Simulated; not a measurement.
# C2H7ClSi2: ladder of methods at one geometry

How do the methods compare on C2H7ClSi2, in result and in cost? Wanted for C2H7ClSi2: a ladder of methods at one geometry.

Program: the Python package of the program. The levels of theory stand in the script. These are calculated values, not measurements.

**1. The system**

Bond lengths: Cl1–Si2 2.000 Å, Si2–Si3 2.237 Å, Si3–C4 1.839 Å, Si3–C5 1.833 Å, C4–C5 1.524 Å, Si2–H6 1.486 Å, Si2–H7 1.501 Å, Si3–H8 1.554 Å, C4–H9 1.116 Å, C4–H10 1.010 Å, C5–H11 1.099 Å, C5–H12 1.079 Å. Angles (14 of 24 angles, heavy atoms first): Cl1–Si2–Si3 110.3°, Si2–Si3–C4 118.2°, Si2–Si3–C5 121.5°, C4–Si3–C5 49.0°, Si3–C4–C5 65.3°, Si3–C5–C4 65.7°, Cl1–Si2–H6 106.5°, Cl1–Si2–H7 108.8°, Si3–Si2–H6 112.5°, Si3–Si2–H7 111.3°, Si2–Si3–H8 121.4°, C4–Si3–H8 107.5°, C5–Si3–H8 115.7°, Si3–C4–H9 111.2°.

No structure file is read: the coordinates are typed or built in the script.

**2. Script**

c2h7clsi2.py reads:

```python
"""C2H7ClSi2 at several levels of theory."""

from pathlib import Path

import dft as az
import numpy as np

BASIS = "def2-SVP"

GEOMETRY = """
Cl   -2.48660    1.18670    0.81710
Si   -0.57460    1.38370    1.36950
Si    0.68600   -0.16730    0.36370
C     0.53360   -0.36530   -1.45850
C    -0.06090   -1.50600   -0.64090
H    -0.54830    1.26650    2.85050
H    -0.11110    2.76890    1.02560
H     2.18480   -0.35450    0.73000
H    -0.24980    0.31310   -1.87370
H     1.36510   -0.53660   -2.00590
H    -1.14760   -1.60870   -0.51030
H     0.48630   -2.43570   -0.63300
"""

geometry = az.Crystal.molecule()
for line in GEOMETRY.strip().splitlines():
    symbol, *xyz = line.split()
    geometry = geometry.atom(symbol, [float(v) for v in xyz])

base = (
    geometry.calculation()
    .basis(gaussian=BASIS)
    .scf(lower_state_search="light")
)

print("functional    E (Ha)        dipole (D)   HOMO (eV)  LUMO (eV)")
for name in ["blyp", "r2scan0", "lc_wpbe", "lda", "b3lyp"]:
    report = base.functional(name).forces().orbitals().run(threads=1, backend="cpu", runs_dir="runs").report
    lines = Path(report["orbitals_path"]).read_text().splitlines()
    field_of = lambda key: [line.split("=")[1].strip() for line in lines if line.startswith(key)]
    orbitals = [(27.211386 * float(e), s, float(n)) for e, s, n in zip(field_of("Ene="), field_of("Spin="), field_of("Occup="))]
    homo = max(e for e, _, n in orbitals if n > 0.5)
    lumo = min(e for e, _, n in orbitals if n < 0.5)
    dipole = 4.803205 * np.linalg.norm(report["charge_distribution"]["dipole_moment_e_ang"])
    print(f"{name:10s} {report['free_energy_ev'] / 27.211386246:14.6f} {dipole:9.3f} {homo:11.3f} {lumo:10.3f}")
```

**3. What the engine is handed**

The engine receives this input (first run):

```yaml
crystal:
  periodic: [false, false, false]
  atoms:
    - { symbol: Cl, position_ang: [-2.4866, 1.1867, 0.8171] }
    - { symbol: Si, position_ang: [-0.5746, 1.3837, 1.3695] }
    - { symbol: Si, position_ang: [0.686, -0.1673, 0.3637] }
    - { symbol: C, position_ang: [0.5336, -0.3653, -1.4585] }
    - { symbol: C, position_ang: [-0.0609, -1.506, -0.6409] }
    - { symbol: H, position_ang: [-0.5483, 1.2665, 2.8505] }
    - { symbol: H, position_ang: [-0.1111, 2.7689, 1.0256] }
    - { symbol: H, position_ang: [2.1848, -0.3545, 0.73] }
    - { symbol: H, position_ang: [-0.2498, 0.3131, -1.8737] }
    - { symbol: H, position_ang: [1.3651, -0.5366, -2.0059] }
    - { symbol: H, position_ang: [-1.1476, -1.6087, -0.5103] }
    - { symbol: H, position_ang: [0.4863, -2.4357, -0.633] }
basis:
  gaussian:
    orbitals: def2-SVP
hamiltonian:
  xc: blyp
scf:
  lower_state_search: light
output:
  orbitals: {}
  forces: true
```

**4. Launch**

Started as:

```
$ python c2h7clsi2.py
```

The program printed:

```text
functional    E (Ha)        dipole (D)   HOMO (eV)  LUMO (eV)
blyp         -1119.133006     0.592      -5.534     -1.053
r2scan0      -1119.070176     0.822      -7.023     -0.409
lc_wpbe      -1118.854400     0.885      -9.467      1.690
lda          -1114.635325     0.661      -5.833     -1.507
b3lyp        -1119.265464     0.689      -6.599     -0.581
```

Wall time 37 s (1 thread of Arm Neoverse V1, shared host); peak memory 0.35 GiB.

**5. Inputs of later runs**

The engine's inputs for some of the other runs:

Run 2, against run 1:

```diff
@@ -20 +20 @@
-  xc: blyp
+  xc: r2scan0
```

Run 3, against run 1:

```diff
@@ -20 +20 @@
-  xc: blyp
+  xc: lc_wpbe
```

Run 4, against run 1:

```diff
@@ -20 +20 @@
-  xc: blyp
+  xc: lda
```

Lines on the test bed's own set-up are left out of the output.

**6. What each run gave**

From the records of these 5 runs:

```tsv
run	functional	energy (eV)	SCF cycles	CPU time (s)
1	blyp	-30453.1605	19	5.6
2	r2scan0	-30451.4508	17	13
3	lc_wpbe	-30445.5792	17	6.8
4	lda	-30330.7724	20	3.3
5	b3lyp	-30456.7649	17	7.5
```

Totals under unlike functionals or potentials can't be compared directly.

The fields below are those of run 1.

**7. The molecule's orbitals and density**

The fields below are evaluated on a grid from the run's orbitals.

Frontier orbitals at BLYP/def2-SVP, with the share of their density that lies nearest to each atom:

```tsv
orbital	energy (eV)	lies on
HOMO	-5.53	Si3 33 %; C4 22 %; C5 17 %
LUMO	-1.05	Si2 27 %; Si3 18 %; Cl1 15 %
```

ELF in a plane through or near 4 of the atoms.

Ten even steps from ' ' (0.00) to '@' (1.00):
```
                                                        
                                                        
                      ::==--::                          
                    ++@@@@@@%%==                        
                  --@@@@@@@@@@##..                      
                  --@@@@@@@@@@##..                      
                    ++@@@@@@@@**::..    ::::::          
                    ..====::..==++==::--##%%##--        
              ......::--::++++--@@##--++@@@@@@##::      
            --****++++##..::..++@@++....**@@@@##::      
          ..++%%%%++::==%%++++**##--....==**++::        
            --**##==::==**--::..::--====--::            
              ::==##@@@@@@::    ::**######++::          
                --##@@@@@@--  ..**%%%%%%%%##++..        
                ..++@@@@%%    ::##%%@@%%%%##++::        
                  ..++**--    ..++##%%%%##**==..        
                                ::--====--::            
                                    ....                
                                                        
                                                        
```
The map spans 11.0 Å across and 9.6 Å up, centred on the molecule. Atoms in the plane (x, y in Å): Si3 (-0.1, 0.7), C5 (-1.4, -0.5), H8 (-0.5, 2.2), H11 (-1.1, -1.5).

log10 of the density (e/Å³) in the same plane.

Ten even steps from '0' (-4.0) to '9' (1.6):
```
0000000000000000000000000000
0000000000001100000000000000
0000000001222222100000000000
0000000012334433210000000000
0000000123456554322111100000
0000000123467665433222210000
0000001233567665544444322100
0000012334566766555555432200
0000123455567986666666543210
0000134566666876667776543210
0000234677976666666666543210
0000134567976555566665432200
0000123456776544566665432100
0000013355666444567776532100
0000001234454334567766432000
0000000123333223456665431000
0000000001111112344444310000
0000000000000001223332100000
0000000000000000000000000000
0000000000000000000000000000
```
The map spans 11.0 Å across and 9.6 Å up, centred on the molecule. Atoms in the plane (x, y in Å): Si3 (-0.1, 0.7), C5 (-1.4, -0.5), H8 (-0.5, 2.2), H11 (-1.1, -1.5).

On the surface of density 0.002 e/bohr³ the electrostatic potential runs from -0.30 V near C4 to 1.26 V near H6.

**8. What came out**

```
                                       quantity    value
                                  runs compared        5
HOMO-LUMO gap of the mean field (BLYP/def2-SVP)  4.48 eV
```

**Reading.** The dearest, run 2 (r2scan0), took some 4 times as long as run 4 (lda). Caveats:
- The geometry is a force-field or estimated start, not a minimum of this method, and the basis set is short of its limit. A lower total doesn't mark the better method: functionals have no common bound, and MP2 and coupled cluster aren't variational.
- b3lyp holds the VWN-RPA fit, as in Gaussian; the form of ORCA and Turbomole is b3lyp5.
- Levels such as HOMO and LUMO are orbital energies: with these approximate functionals they aren't the ionisation energy and electron affinity, and their gap isn't the fundamental gap.
